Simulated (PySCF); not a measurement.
**SiClF2 (SMILES F[Si](F)Cl): levels of theory compared**

Aim: a comparison of 4 runs (UB3LYP/STO-3G, UCCSDT/STO-3G, UCCSD(T)/STO-3G, FCI/STO-3G) of SiClF2. 

The results are computed with PySCF 2.14.0.

6 further runs of the same task are left out: 2 that didn't finish, 4 set aside as unsound or not needed.

**1. The molecule**

SiClF2: 4 atoms, total charge 0, spin state doublet. SMILES: `F[Si](F)Cl`. One bond was lengthened or shortened from a relaxed shape.

Bond lengths: F1–Si2 1.902 Å, Si2–F3 1.585 Å, Si2–Cl4 2.036 Å. Angles: F1–Si2–F3 107.0°, F1–Si2–Cl4 108.9°, F3–Si2–Cl4 108.9°.

**2. A single-point energy at UB3LYP/STO-3G (run 1)**

Contents of run.py:

```python
from pyscf import gto, dft

mol = gto.M(
    atom=[
    ('F', (1.525583, 0.218093, 1.010724)),
    ('Si', (0.221200, -0.316500, -0.265700)),
    ('F', (-0.871800, -1.157400, 0.514900)),
    ('Cl', (-0.657600, 1.344900, -1.047300)),
],
    basis='sto-3g',
    max_memory=1860,
    spin=1,
    verbose=3,
)

ks = dft.UKS(mol)
ks.xc = 'b3lyp'
ks.conv_tol = 1e-10
ks.grids.level = 5
ks.kernel()
if not ks.converged:
    ks = ks.newton().run(ks.mo_coeff, ks.mo_occ)

e_final = ks.e_tot
print('Final energy', e_final)
```

Command:

```sh
$ OMP_NUM_THREADS=1 python run.py
```

The program printed:

```text
WARN: HOMO -0.226605230923233 >= LUMO -0.226605230923235

converged SCF energy = -938.101579594413  <S^2> = 0.75717329  2S+1 = 2.0071605
Final energy -938.1015795944132
```

Wall time 8.1 s (1 thread of AMD EPYC 7R43 (Zen 3), shared host); peak memory 0.24 GiB.

**3. The energy at UCCSDT/STO-3G (run 2)**

Contents of run.py:

```python
from pyscf import gto, cc

mol = gto.M(
    atom='''
F    1.525583   0.218093   1.010724
Si   0.221200  -0.316500  -0.265700
F   -0.871800  -1.157400   0.514900
Cl  -0.657600   1.344900  -1.047300
''',
    max_memory=1860,
    spin=1,
    basis='sto-3g',
    verbose=3,
)

myscf = mol.UHF()
myscf.conv_tol = 1e-10
myscf.kernel()
if not myscf.converged:
    myscf = myscf.newton().run(myscf.mo_coeff, myscf.mo_occ)

mycc = cc.CCSDT(myscf, frozen=12)
mycc.kernel()
energy = mycc.e_tot
print('E(%s) = %.9f' % ('CCSDT', energy))
```

Command:

```sh
$ OMP_NUM_THREADS=1 python run.py
```

The program printed:

```text
converged SCF energy = -936.275215673812  <S^2> = 0.84378613  2S+1 = 2.0916846
_make_eris_incore_UCCSDT

WARN: A large `blksize_v_aaa` is being used, which may cause large memory consumption
      for storing contraction intermediates. If memory is sufficient, consider using
      `pyscf.cc.uccsdt_highm.UCCSDT` instead.

WARN: A large `blksize_v_aab` is being used, which may cause large memory consumption
      for storing contraction intermediates. If memory is sufficient, consider using
      `pyscf.cc.uccsdt_highm.UCCSDT` instead.

UCCSDT converged
E(UCCSDT) = -936.3702071526769   E_corr = -0.09499147886521189
E_corr(same-spin) = -0.0161162678958976
E_corr(oppo-spin) = -0.0788752109693143
E(CCSDT) = -936.370207153
```

Run time: 6.6 s. Hardware: 1 thread of AMD EPYC 7R43 (Zen 3), shared host; peak memory 0.12 GiB.

**4. A single-point energy at UCCSD(T)/STO-3G (run 3)**

Contents of job.py:

```python
from pyscf import gto, scf, cc

mol = gto.M(
    atom='''
F      2.882934     0.412136     1.909992
Si     0.418007    -0.598098    -0.502100
F     -1.647463    -2.187169     0.973020
Cl    -1.242684     2.541493    -1.979110
''',
    verbose=3,
    basis='sto-3g',
    spin=1,
    max_memory=1860,
    unit='bohr',
)

mf = scf.UHF(mol)
mf.conv_tol = 1e-10
mf.kernel()
if not mf.converged:
    mf = mf.newton().run(mf.mo_coeff, mf.mo_occ)

mycc = cc.CCSD(mf, frozen=12)
mycc.kernel()
e_t = mycc.ccsd_t()
energy = mycc.e_tot + e_t
print(f'total energy: {energy:.8f} hartree')
```

Command:

```sh
$ OMP_NUM_THREADS=1 python job.py
```

The program printed:

```text
converged SCF energy = -936.275215631957  <S^2> = 0.84378625  2S+1 = 2.0916847
E(UCCSD) = -936.362858704248  E_corr = -0.08764307229091192
UCCSD(T) correction = -0.00558285596490219
total energy: -936.36844156 hartree
```

Run time: 1.1 s. Hardware: 1 thread of AMD EPYC 7R43 (Zen 3), shared host; peak memory 0.098 GiB.

**5. The energy at FCI/STO-3G (run 4)**

Contents of calc.py:

```python
from pyscf import gto, mcscf

mol = gto.M(
    atom='''
F      2.882934     0.412136     1.909992
Si     0.418007    -0.598098    -0.502100
F     -1.647463    -2.187169     0.973020
Cl    -1.242684     2.541493    -1.979110
''',
    max_memory=1860,
    spin=1,
    verbose=3,
    basis='sto-3g',
    unit='bohr',
)

hf = mol.ROHF()
hf.conv_tol = 1e-10
hf.kernel()
if not hf.converged:
    hf = hf.newton().run(hf.mo_coeff, hf.mo_occ)

cas = mcscf.CASCI(hf, hf.mo_coeff.shape[-1] - 12, (mol.nelec[0] - 12, mol.nelec[1] - 12))  # full CI above the frozen core
cas.fix_spin_(ss=0.75)
cas.kernel()
e_tot = cas.e_tot
print('E(%s) = %.9f' % ('FCI', e_tot))
```

Command:

```sh
$ OMP_NUM_THREADS=1 python calc.py
```

The program printed:

```text
converged SCF energy = -936.267784742623
CASCI E = -936.370379978647  E(CI) = -115.531606346033  S^2 = 0.7500000
E(FCI) = -936.370379979
```

Run time: 38 s. Hardware: 1 thread of AMD EPYC 7R43 (Zen 3), shared host; peak memory 0.33 GiB.

**6. All runs side by side**

| run | level | integration grid | frozen core orbitals | energy (Eh) | dipole moment (D) of the reference | HOMO energy (eV) | LUMO energy (eV) | wall time |
| --- | --- | --- | --- | --- | --- | --- | --- | --- |
| 1 | UB3LYP/STO-3G | 5 | – | -938.101580 | 2.20 | -3.75 | -0.73 | 8.1 s |
| 2 | UCCSDT/STO-3G | – | 12 | -936.370207 | 2.52 | -7.94 | 3.96 | 6.6 s |
| 3 | UCCSD(T)/STO-3G | – | 12 | -936.368442 | 2.52 | -7.94 | 3.96 | 1.1 s |
| 4 | FCI/STO-3G | – | 12 | -936.370380 | 2.63 | – | – | 38 s |

**7. Outcome**

```
                                           quantity          value
                                run 4: total energy  -936.37038 Eh
        run 4: dipole moment (Hartree–Fock density)         2.63 D
run 4: correlation energy (12 core orbitals frozen)     -102.6 mEh
```

**Reading.** Against full CI in this basis: UCCSDT +0.2 mEh; UCCSD(T) +1.9 mEh. In runs 1, 2, 3, 4 the basis is minimal, so the values are rough. All runs together took 54 s, the longest 38 s.
